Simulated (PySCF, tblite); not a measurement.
# C₈H₁₀: deprotonation, NMR shifts, part 2 of 3

tblite 0.8.0 and PySCF 2.14.0. Atoms count from 0.

## 10. Single point (C₈H₉ radical): wB97X-D3(BJ)/ma-def2-TZVP

Geometry: PBE0-D3(BJ)/ma-def2-SVP, that of another charge or spin state.

What the job is given:

```
{"job": {"kind": "sp", "xc": "wB97X", "basis": "ma-def2-TZVP", "d3": "d3bj", "grid": 2}, "charge": 0, "multiplicity": 2}
C      2.867098     0.058762     0.251597
C      1.478803     0.014034     0.156401
C      0.735837     0.606678    -0.932384
C     -0.645191     0.556420    -1.014861
C     -1.448388    -0.079450    -0.046424
C     -2.947411    -0.069724    -0.115956
C     -0.747231    -0.671933     1.022991
C      0.632786    -0.636908     1.130504
H      3.469803     0.558782    -0.512334
H      3.391576    -0.406829     1.091232
H      1.298965     1.110198    -1.726626
H     -1.133830     1.032559    -1.876393
H     -3.382703    -0.953646     0.383107
H     -3.410664     0.818659     0.364642
H     -3.308493    -0.079560    -1.160031
H     -1.318428    -1.187728     1.807445
H      1.113124    -1.127281     1.985035
```

The log of the run:

```text
final grid: 138016 points
cycle   1  E = -310.4762478499  dE = -2.399e-02  |g| = 1.583e-01  |ddm| = 7.976e-01
cycle   2  E = -310.4835022776  dE = -7.254e-03  |g| = 1.175e-01  |ddm| = 5.154e-01
cycle   3  E = -310.4909565368  dE = -7.454e-03  |g| = 2.199e-02  |ddm| = 1.359e-01
cycle   4  E = -310.4915156922  dE = -5.592e-04  |g| = 1.254e-02  |ddm| = 4.456e-02
cycle   5  E = -310.4920948970  dE = -5.792e-04  |g| = 5.351e-03  |ddm| = 7.477e-02
cycle   6  E = -310.4921778818  dE = -8.298e-05  |g| = 2.745e-03  |ddm| = 1.518e-02
cycle   7  E = -310.4921993390  dE = -2.146e-05  |g| = 1.147e-03  |ddm| = 1.763e-02
cycle   8  E = -310.4922046063  dE = -5.267e-06  |g| = 6.892e-04  |ddm| = 6.095e-03
cycle   9  E = -310.4922066680  dE = -2.062e-06  |g| = 3.752e-04  |ddm| = 2.903e-03
cycle  10  E = -310.4922073953  dE = -7.273e-07  |g| = 1.971e-04  |ddm| = 1.817e-03
cycle  11  E = -310.4922075808  dE = -1.855e-07  |g| = 9.782e-05  |ddm| = 9.473e-04
cycle  12  E = -310.4922076339  dE = -5.309e-08  |g| = 5.944e-05  |ddm| = 5.301e-04
cycle  13  E = -310.4922076493  dE = -1.534e-08  |g| = 2.421e-05  |ddm| = 3.165e-04
cycle  14  E = -310.4922076524  dE = -3.176e-09  |g| = 9.468e-06  |ddm| = 1.776e-04
converged SCF energy = -310.4922076524
```

It took 81 s on 1 thread of Intel Xeon Platinum 8488C, shared host; peak memory 1.7 GiB.

## 11. Single point (C₈H₁₀): wB97X-D3(BJ)/ma-def2-TZVP in acetonitrile

Geometry: PBE0-D3(BJ)/ma-def2-SVP.

What the job is given:

```
{"job": {"kind": "sp", "xc": "wB97X", "basis": "ma-def2-TZVP", "d3": "d3bj", "grid": 2, "solvent": "acetonitrile"}, "charge": 0, "multiplicity": 1}
C      2.919849     0.107607     0.082878
C      1.420032     0.049752     0.030089
C      0.706617     0.524792    -1.074074
C     -0.686828     0.470000    -1.113579
C     -1.421676    -0.061158    -0.049725
C     -2.922934    -0.091117    -0.074317
C     -0.706447    -0.540731     1.055494
C      0.683646    -0.486146     1.094836
H      3.340390     0.503523    -0.852023
H      3.265926     0.754105     0.905481
H      3.354408    -0.890497     0.251015
H      1.251235     0.944042    -1.925039
H     -1.213077     0.847068    -1.995438
H     -3.317925    -0.975233     0.447469
H     -3.344791     0.797445     0.425039
H     -3.309786    -0.102105    -1.103462
H     -1.250945    -0.969177     1.902255
H      1.210957    -0.872472     1.972347
```

The log of the run:

```text
final grid: 143384 points
cycle   1  E = -311.1574311048  dE = -4.526e-04  |g| = 1.521e-02  |ddm| = 4.268e-01
cycle   2  E = -311.1574880917  dE = -5.699e-05  |g| = 9.580e-03  |ddm| = 1.065e-01
cycle   3  E = -311.1575117650  dE = -2.367e-05  |g| = 1.477e-03  |ddm| = 1.747e-02
cycle   4  E = -311.1575134367  dE = -1.672e-06  |g| = 6.372e-04  |ddm| = 1.580e-02
cycle   5  E = -311.1575135612  dE = -1.245e-07  |g| = 8.113e-05  |ddm| = 2.215e-03
cycle   6  E = -311.1575135652  dE = -3.996e-09  |g| = 3.807e-05  |ddm| = 1.109e-03
converged SCF energy = -311.1575135652
```

Wall time 31 s (1 thread of Intel Xeon Platinum 8488C, shared host); peak memory 1.7 GiB.

## 12. Single point (C₈H₉−, [CH2-]c1ccc(C)cc1, multiplicity 1): wB97X-D3(BJ)/ma-def2-TZVP in acetonitrile

Geometry: PBE0-D3(BJ)/ma-def2-SVP.

What the job is given:

```
{"job": {"kind": "sp", "xc": "wB97X", "basis": "ma-def2-TZVP", "d3": "d3bj", "grid": 2, "solvent": "acetonitrile"}, "charge": -1, "multiplicity": 1}
C      2.867098     0.058762     0.251597
C      1.478803     0.014034     0.156401
C      0.735837     0.606678    -0.932384
C     -0.645191     0.556420    -1.014861
C     -1.448388    -0.079450    -0.046424
C     -2.947411    -0.069724    -0.115956
C     -0.747231    -0.671933     1.022991
C      0.632786    -0.636908     1.130504
H      3.469803     0.558782    -0.512334
H      3.391576    -0.406829     1.091232
H      1.298965     1.110198    -1.726626
H     -1.133830     1.032559    -1.876393
H     -3.382703    -0.953646     0.383107
H     -3.410664     0.818659     0.364642
H     -3.308493    -0.079560    -1.160031
H     -1.318428    -1.187728     1.807445
H      1.113124    -1.127281     1.985035
```

The log of the run:

```text
final grid: 138016 points
cycle   1  E = -310.6021071850  dE = -3.298e-03  |g| = 4.109e-02  |ddm| = 9.491e-01
cycle   2  E = -310.6025847045  dE = -4.775e-04  |g| = 2.961e-02  |ddm| = 2.584e-01
cycle   3  E = -310.6028514684  dE = -2.668e-04  |g| = 7.563e-03  |ddm| = 6.641e-02
cycle   4  E = -310.6028998523  dE = -4.838e-05  |g| = 3.852e-03  |ddm| = 6.411e-02
cycle   5  E = -310.6029150232  dE = -1.517e-05  |g| = 1.333e-03  |ddm| = 3.078e-02
cycle   6  E = -310.6029187697  dE = -3.746e-06  |g| = 6.065e-04  |ddm| = 1.573e-02
cycle   7  E = -310.6029193125  dE = -5.428e-07  |g| = 2.015e-04  |ddm| = 5.378e-03
cycle   8  E = -310.6029193967  dE = -8.420e-08  |g| = 6.568e-05  |ddm| = 2.303e-03
cycle   9  E = -310.6029194023  dE = -5.585e-09  |g| = 3.094e-05  |ddm| = 6.427e-04
converged SCF energy = -310.6029194023
```

Run time: 38 s. Hardware: 1 thread of Intel Xeon Platinum 8488C, shared host; peak memory 1.8 GiB.

## 13. Single point (C8H10): wB97X-D3(BJ)/ma-def2-TZVP in cyclohexane

Geometry: PBE0-D3(BJ)/ma-def2-SVP.

What the job is given:

```
{"job": {"kind": "sp", "xc": "wB97X", "basis": "ma-def2-TZVP", "d3": "d3bj", "grid": 2, "solvent": "cyclohexane"}, "charge": 0, "multiplicity": 1}
C      2.919849     0.107607     0.082878
C      1.420032     0.049752     0.030089
C      0.706617     0.524792    -1.074074
C     -0.686828     0.470000    -1.113579
C     -1.421676    -0.061158    -0.049725
C     -2.922934    -0.091117    -0.074317
C     -0.706447    -0.540731     1.055494
C      0.683646    -0.486146     1.094836
H      3.340390     0.503523    -0.852023
H      3.265926     0.754105     0.905481
H      3.354408    -0.890497     0.251015
H      1.251235     0.944042    -1.925039
H     -1.213077     0.847068    -1.995438
H     -3.317925    -0.975233     0.447469
H     -3.344791     0.797445     0.425039
H     -3.309786    -0.102105    -1.103462
H     -1.250945    -0.969177     1.902255
H      1.210957    -0.872472     1.972347
```

The log of the run:

```text
final grid: 143384 points
cycle   1  E = -311.1545396028  dE = -6.075e-05  |g| = 6.147e-03  |ddm| = 1.652e-01
cycle   2  E = -311.1545468059  dE = -7.203e-06  |g| = 4.281e-03  |ddm| = 2.936e-02
cycle   3  E = -311.1545513596  dE = -4.554e-06  |g| = 4.398e-04  |ddm| = 6.240e-03
cycle   4  E = -311.1545514990  dE = -1.394e-07  |g| = 2.312e-04  |ddm| = 4.025e-03
cycle   5  E = -311.1545515157  dE = -1.666e-08  |g| = 2.923e-05  |ddm| = 9.905e-04
cycle   6  E = -311.1545515161  dE = -4.712e-10  |g| = 1.613e-05  |ddm| = 3.580e-04
converged SCF energy = -311.1545515161
```

Wall time 30 s (1 thread of Intel Xeon Platinum 8488C, shared host); peak memory 1.7 GiB.

## 14. Single point (C₈H₉−, [CH2-]c1ccc(C)cc1, multiplicity 1): wB97X-D3(BJ)/ma-def2-TZVP in cyclohexane

Geometry: PBE0-D3(BJ)/ma-def2-SVP.

What the job is given:

```
{"job": {"kind": "sp", "xc": "wB97X", "basis": "ma-def2-TZVP", "d3": "d3bj", "grid": 2, "solvent": "cyclohexane"}, "charge": -1, "multiplicity": 1}
C      2.867098     0.058762     0.251597
C      1.478803     0.014034     0.156401
C      0.735837     0.606678    -0.932384
C     -0.645191     0.556420    -1.014861
C     -1.448388    -0.079450    -0.046424
C     -2.947411    -0.069724    -0.115956
C     -0.747231    -0.671933     1.022991
C      0.632786    -0.636908     1.130504
H      3.469803     0.558782    -0.512334
H      3.391576    -0.406829     1.091232
H      1.298965     1.110198    -1.726626
H     -1.133830     1.032559    -1.876393
H     -3.382703    -0.953646     0.383107
H     -3.410664     0.818659     0.364642
H     -3.308493    -0.079560    -1.160031
H     -1.318428    -1.187728     1.807445
H      1.113124    -1.127281     1.985035
```

The log of the run:

```text
final grid: 138016 points
cycle   1  E = -310.5596974240  dE = -6.001e-04  |g| = 1.939e-02  |ddm| = 5.027e-01
cycle   2  E = -310.5597579701  dE = -6.055e-05  |g| = 1.614e-02  |ddm| = 1.339e-01
cycle   3  E = -310.5598299428  dE = -7.197e-05  |g| = 2.967e-03  |ddm| = 3.583e-02
cycle   4  E = -310.5598344674  dE = -4.525e-06  |g| = 1.388e-03  |ddm| = 2.968e-02
cycle   5  E = -310.5598360696  dE = -1.602e-06  |g| = 4.142e-04  |ddm| = 2.023e-02
cycle   6  E = -310.5598362843  dE = -2.148e-07  |g| = 1.923e-04  |ddm| = 5.663e-03
cycle   7  E = -310.5598363327  dE = -4.841e-08  |g| = 6.824e-05  |ddm| = 2.198e-03
cycle   8  E = -310.5598363411  dE = -8.321e-09  |g| = 2.386e-05  |ddm| = 8.570e-04
converged SCF energy = -310.5598363411
```

Wall time 35 s (1 thread of Intel Xeon Platinum 8488C, shared host); peak memory 1.7 GiB.

## 15. Geometry optimisation with GFN2-xTB

This step treats C₈H₉−, `Cc1[c-]cc(C)cc1`.

What the job is given:

```
{"job": {"kind": "relax", "xc": "GFN2-xTB", "basis": "xTB"}, "charge": -1, "multiplicity": 1}
C      2.936100     0.101500     0.077600
C      1.409300     0.058400     0.007100
C      0.724100     0.517200    -1.070900
C     -0.689300     0.484600    -1.134200
C     -1.424900    -0.065000    -0.038400
C     -2.933900    -0.092800    -0.083100
C     -0.706000    -0.534900     1.044500
C      0.695100    -0.477100     1.099900
H      3.349400     0.496700    -0.853300
H      3.256600     0.751400     0.910800
H      3.347500    -0.894500     0.244100
H     -1.221500     0.840400    -1.995600
H     -3.329100    -0.972900     0.464100
H     -3.337400     0.795500     0.416200
H     -3.317300    -0.085200    -1.103000
H     -1.257300    -0.967300     1.923300
H      1.212200    -0.866300     1.975300
```

The log of the run:

```text
step      E/eV     max force
  0    -593.14492    3.798
  1    -593.36033    1.368
  2    -593.41360    0.649
  3    -593.44200    0.363
  4    -593.45311    0.306
  5    -593.46058    0.157
  6    -593.46399    0.126
  7    -593.46694    0.126
  8    -593.46917    0.105
  9    -593.47086    0.122
 10    -593.47208    0.107
 11    -593.47305    0.073
 12    -593.47370    0.063
 13    -593.47402    0.037
 14    -593.47415    0.022
 15    -593.47421    0.021
 16    -593.47425    0.020
 17    -593.47428    0.013
 18    -593.47431    0.012
 19    -593.47433    0.011
 20    -593.47435    0.011
 21    -593.47437    0.012
 22    -593.47438    0.012
 23    -593.47440    0.009
```

Along the way:

| step | energy from step 0 (eV) | largest force (eV/Å) |
| --- | --- | --- |
| 0 | 0.0000 | 3.7978 |
| 1 | -0.2154 | 1.3680 |
| 2 | -0.2687 | 0.6491 |
| 3 | -0.2971 | 0.3629 |
| 4 | -0.3082 | 0.3064 |
| 5 | -0.3157 | 0.1572 |
| 6 | -0.3191 | 0.1256 |
| 7 | -0.3220 | 0.1261 |
| 8 | -0.3243 | 0.1050 |
| 9 | -0.3259 | 0.1222 |
| 10 | -0.3272 | 0.1074 |
| 11 | -0.3281 | 0.0727 |
| 12 | -0.3288 | 0.0631 |
| 13 | -0.3291 | 0.0369 |
| 14 | -0.3292 | 0.0219 |
| 15 | -0.3293 | 0.0208 |
| 16 | -0.3293 | 0.0197 |
| 17 | -0.3294 | 0.0135 |
| 18 | -0.3294 | 0.0119 |
| 19 | -0.3294 | 0.0109 |
| 20 | -0.3294 | 0.0108 |
| 21 | -0.3295 | 0.0124 |
| 22 | -0.3295 | 0.0122 |
| 23 | -0.3295 | 0.0095 |

Close pairs (by a distance rule), those that changed most:

| bond | before (Å) | after (Å) | change (Å) |
| --- | --- | --- | --- |
| C1–C2 | 1.357 | 1.420 | +0.062 |
| C3–C4 | 1.430 | 1.389 | -0.040 |
| C6–H15 | 1.124 | 1.091 | -0.033 |
| C3–H11 | 1.073 | 1.098 | +0.025 |
| C1–C7 | 1.411 | 1.388 | -0.023 |
| C6–C7 | 1.403 | 1.386 | -0.018 |
| C5–H12 | 1.109 | 1.094 | -0.016 |
| C0–C1 | 1.529 | 1.516 | -0.013 |

The next job starts from the end point, and lists it.

## 16. Harmonic vibrations with GFN2-xTB

What the job is given:

```
{"job": {"kind": "ir", "xc": "GFN2-xTB", "basis": "xTB"}, "charge": -1, "multiplicity": 1}
C      2.883468     0.097997     0.089534
C      1.370172     0.056035     0.005169
C      0.755321     0.563833    -1.169234
C     -0.652934     0.463157    -1.101393
C     -1.389218    -0.056114    -0.043603
C     -2.899954    -0.087817    -0.067317
C     -0.705705    -0.536729     1.066399
C      0.678795    -0.479051     1.083373
H      3.294280     0.493480    -0.838872
H      3.217700     0.738026     0.913536
H      3.303548    -0.899639     0.257231
H     -1.228349     0.826703    -1.963286
H     -3.287367    -0.968903     0.451713
H     -3.314747     0.797723     0.427072
H     -3.272375    -0.100231    -1.093626
H     -1.254662    -0.956942     1.910576
H      1.215447    -0.861815     1.957193
```

The log of the run:

```text
mode    cm-1     km/mol
  1      37.6      0.10
  2      55.6      0.01
  3     105.2      3.06
  4     278.4      3.42
  5     300.9      2.51
  6     337.5      2.58
  7     370.7      1.57
  8     428.1      1.85
  9     441.2      0.66
 10     606.7      2.09
 11     643.4      0.22
 12     730.9      1.92
 13     775.2      0.03
 14     848.4      0.46
 15     861.7      1.14
 16     887.6      0.03
 17     971.5      2.93
 18     999.1      0.28
 19    1016.0     11.87
 20    1019.7      2.15
 21    1022.5     10.19
 22    1151.5      2.06
 23    1200.4     16.09
 24    1217.1     37.46
 25    1234.9     10.49
 26    1279.1     19.89
 27    1378.3      6.33
 28    1381.5     14.00
 29    1392.7      6.63
 30    1422.2      0.85
 31    1507.9      0.16
 32    1508.7      1.87
 33    1511.5      0.09
 34    1513.0      0.68
 35    1543.3      2.56
 36    1555.6      1.40
 37    2845.6    408.53
 38    2867.2    147.18
 39    2903.4    126.59
 40    2913.0    126.24
 41    2920.9    158.01
 42    2927.6    215.70
 43    2946.8    198.02
 44    2974.5     97.46
 45    3001.7     71.21
ZPE 357.900  H(298)-E 382.328  G(298)-E 272.730 kJ/mol  S 367.59 J/(mol K)
```

Which atoms move in the most intense modes:

| cm⁻¹ | km/mol | atoms |
| --- | --- | --- |
| 2846 | 408.5 | H11 92 % |
| 2867 | 147.2 | H16 85 % |
| 2903 | 126.6 | H9 52 %, H10 40 % |
| 2913 | 126.2 | H13 84 % |
| 2921 | 158.0 | H15 58 %, H10 17 %, H9 13 % |
| 2928 | 215.7 | H10 36 %, H9 28 %, H15 21 % |
| 2947 | 198.0 | H12 77 % |
| 2974 | 97.5 | H14 88 % |

## 17. Geometry optimisation at PBE0-D3(BJ)/ma-def2-SVP

This step treats C8H9−, `Cc1[c-]cc(C)cc1`.

Settings changed since step 16:

```diff
@@ -1,2 +1,2 @@
-{"job": {"kind": "ir", "xc": "GFN2-xTB", "basis": "xTB"}, "charge": -1, "multiplicity": 1}
+{"job": {"xc": "PBE0", "basis": "ma-def2-SVP", "d3": "d3bj", "grid": 1, "kind": "geom"}, "charge": -1, "multiplicity": 1}
 C      2.883468     0.097997     0.089534
```

The log of the run:

```text
step   0  E = -309.64918300  max force = 0.018276
step   1  E = -309.65091871  max force = 0.003858
step   2  E = -309.65095384  max force = 0.000379
step   3  E = -309.65095504  max force = 0.000086
optimisation converged
```

Wall time 51 s (1 thread of Intel Xeon Platinum 8488C, shared host); peak memory 1 GiB.

Relaxation path:

| step | energy from step 0 (eV) | largest force component (eV/Å) |
| --- | --- | --- |
| 0 | 0.0000 | 0.9398 |
| 1 | -0.0472 | 0.1984 |
| 2 | -0.0482 | 0.0195 |
| 3 | -0.0482 | 0.0044 |

Distances of close pairs at the start and the end, largest changes first:

| bond | before (Å) | after (Å) | change (Å) |
| --- | --- | --- | --- |
| C1–C7 | 1.388 | 1.406 | +0.018 |
| C3–C4 | 1.389 | 1.407 | +0.017 |
| C0–H9 | 1.096 | 1.107 | +0.011 |
| C0–H10 | 1.095 | 1.107 | +0.011 |
| C4–C6 | 1.389 | 1.400 | +0.011 |
| C6–C7 | 1.386 | 1.397 | +0.011 |
| C5–H14 | 1.092 | 1.102 | +0.010 |
| C5–H13 | 1.096 | 1.106 | +0.010 |

The next job starts from the end point, and lists it.

| at the end point | value |
| --- | --- |
| point group (found at 0.08 Å tolerance) | C1 |
| rotational constants (GHz, main isotopes) | 5.503, 1.448, 1.164 |

## 18. Single point (C8H9−, Cc1[c-]cc(C)cc1, multiplicity 1): wB97X-D3(BJ)/ma-def2-TZVP

Geometry: PBE0-D3(BJ)/ma-def2-SVP.

What the job is given:

```
{"job": {"kind": "sp", "xc": "wB97X", "basis": "ma-def2-TZVP", "d3": "d3bj", "grid": 2}, "charge": -1, "multiplicity": 1}
C      2.906777     0.100241     0.086995
C      1.395196     0.055695    -0.005428
C      0.746500     0.556578    -1.163697
C     -0.661591     0.460824    -1.107029
C     -1.408464    -0.061743    -0.035812
C     -2.914810    -0.074474    -0.060489
C     -0.706928    -0.549473     1.073360
C      0.688293    -0.489733     1.080233
H      3.308291     0.498780    -0.855813
H      3.254516     0.750710     0.912305
H      3.347575    -0.899841     0.260503
H     -1.253376     0.816905    -1.970399
H     -3.329051    -0.961537     0.448790
H     -3.342908     0.813345     0.441130
H     -3.293956    -0.071431    -1.095557
H     -1.247362    -0.977808     1.926867
H      1.229790    -0.882035     1.954320
```

The log of the run:

```text
coarse grid: 14272 points
cycle   1  E = -310.4203036597  dE =  1.438e+00  |g| = 5.258e-01  |ddm| = 4.552e+00
cycle   2  E = -310.4461421774  dE = -2.584e-02  |g| = 5.144e-01  |ddm| = 5.063e+01
cycle   3  E = -310.5194198553  dE = -7.328e-02  |g| = 7.126e-02  |ddm| = 4.579e+01
cycle   4  E = -310.5207458747  dE = -1.326e-03  |g| = 4.078e-02  |ddm| = 2.190e+00
cycle   5  E = -310.5212185131  dE = -4.726e-04  |g| = 6.613e-03  |ddm| = 1.173e+00
cycle   6  E = -310.5212414083  dE = -2.290e-05  |g| = 3.403e-03  |ddm| = 4.785e-01
cycle   7  E = -310.5212470135  dE = -5.605e-06  |g| = 1.227e-03  |ddm| = 2.033e-01
final grid: 138016 points
cycle   8  E = -310.4954631222  dE = -5.797e-05  |g| = 2.946e-03  |ddm| = 1.538e-01
cycle   9  E = -310.4954647442  dE = -1.622e-06  |g| = 1.933e-03  |ddm| = 3.201e-02
cycle  10  E = -310.4954656399  dE = -8.957e-07  |g| = 4.190e-04  |ddm| = 7.377e-03
cycle  11  E = -310.4954656957  dE = -5.574e-08  |g| = 2.446e-04  |ddm| = 8.050e-03
cycle  12  E = -310.4954657146  dE = -1.894e-08  |g| = 4.179e-05  |ddm| = 4.110e-03
cycle  13  E = -310.4954657169  dE = -2.310e-09  |g| = 2.300e-05  |ddm| = 3.836e-03
converged SCF energy = -310.4954657169
```

It took 35 s on 1 thread of Intel Xeon Platinum 8488C, shared host; peak memory 1.4 GiB.

## 19. Single point (C₈H₉−, Cc1[c-]cc(C)cc1, multiplicity 1): wB97X-D3(BJ)/ma-def2-TZVP in acetonitrile

Geometry: PBE0-D3(BJ)/ma-def2-SVP.

Settings changed since step 18:

```diff
@@ -1,2 +1,2 @@
-{"job": {"kind": "sp", "xc": "wB97X", "basis": "ma-def2-TZVP", "d3": "d3bj", "grid": 2}, "charge": -1, "multiplicity": 1}
+{"job": {"kind": "sp", "xc": "wB97X", "basis": "ma-def2-TZVP", "d3": "d3bj", "grid": 2, "solvent": "acetonitrile"}, "charge": -1, "multiplicity": 1}
 C      2.906777     0.100241     0.086995
```

The log of the run:

```text
final grid: 138016 points
cycle   1  E = -310.5883596315  dE = -5.956e-03  |g| = 5.573e-02  |ddm| = 2.628e+00
cycle   2  E = -310.5891824624  dE = -8.228e-04  |g| = 4.694e-02  |ddm| = 1.216e+00
cycle   3  E = -310.5898192368  dE = -6.368e-04  |g| = 9.695e-03  |ddm| = 2.943e-01
cycle   4  E = -310.5899097341  dE = -9.050e-05  |g| = 4.542e-03  |ddm| = 5.869e-01
cycle   5  E = -310.5899256778  dE = -1.594e-05  |g| = 1.275e-03  |ddm| = 2.504e-01
cycle   6  E = -310.5899276491  dE = -1.971e-06  |g| = 5.849e-04  |ddm| = 6.837e-02
cycle   7  E = -310.5899279980  dE = -3.489e-07  |g| = 2.217e-04  |ddm| = 1.897e-02
cycle   8  E = -310.5899280478  dE = -4.980e-08  |g| = 7.108e-05  |ddm| = 5.860e-03
cycle   9  E = -310.5899280519  dE = -4.145e-09  |g| = 3.175e-05  |ddm| = 1.597e-03
converged SCF energy = -310.5899280519
```

Run time: 38 s. Hardware: 1 thread of Intel Xeon Platinum 8488C, shared host; peak memory 1.7 GiB.

## 20. Single point (C8H9−, Cc1[c-]cc(C)cc1, multiplicity 1): wB97X-D3(BJ)/ma-def2-TZVP in cyclohexane

Geometry: PBE0-D3(BJ)/ma-def2-SVP.

Settings changed since step 19:

```diff
@@ -1,2 +1,2 @@
-{"job": {"kind": "sp", "xc": "wB97X", "basis": "ma-def2-TZVP", "d3": "d3bj", "grid": 2, "solvent": "acetonitrile"}, "charge": -1, "multiplicity": 1}
+{"job": {"kind": "sp", "xc": "wB97X", "basis": "ma-def2-TZVP", "d3": "d3bj", "grid": 2, "solvent": "cyclohexane"}, "charge": -1, "multiplicity": 1}
 C      2.906777     0.100241     0.086995
```

The log of the run:

```text
final grid: 138016 points
cycle   1  E = -310.5396360916  dE = -9.960e-04  |g| = 2.687e-02  |ddm| = 1.713e+00
cycle   2  E = -310.5397058365  dE = -6.974e-05  |g| = 2.571e-02  |ddm| = 5.636e-01
cycle   3  E = -310.5398858334  dE = -1.800e-04  |g| = 3.129e-03  |ddm| = 1.740e-01
cycle   4  E = -310.5398911192  dE = -5.286e-06  |g| = 1.524e-03  |ddm| = 1.840e-01
cycle   5  E = -310.5398924505  dE = -1.331e-06  |g| = 3.874e-04  |ddm| = 1.072e-01
cycle   6  E = -310.5398925565  dE = -1.060e-07  |g| = 1.693e-04  |ddm| = 2.429e-02
cycle   7  E = -310.5398925802  dE = -2.367e-08  |g| = 7.440e-05  |ddm| = 6.126e-03
cycle   8  E = -310.5398925865  dE = -6.305e-09  |g| = 2.826e-05  |ddm| = 2.512e-03
converged SCF energy = -310.5398925865
```

Wall time 38 s (1 thread of Intel Xeon Platinum 8488C, shared host); peak memory 1.7 GiB.

[end of part 2 of 3]
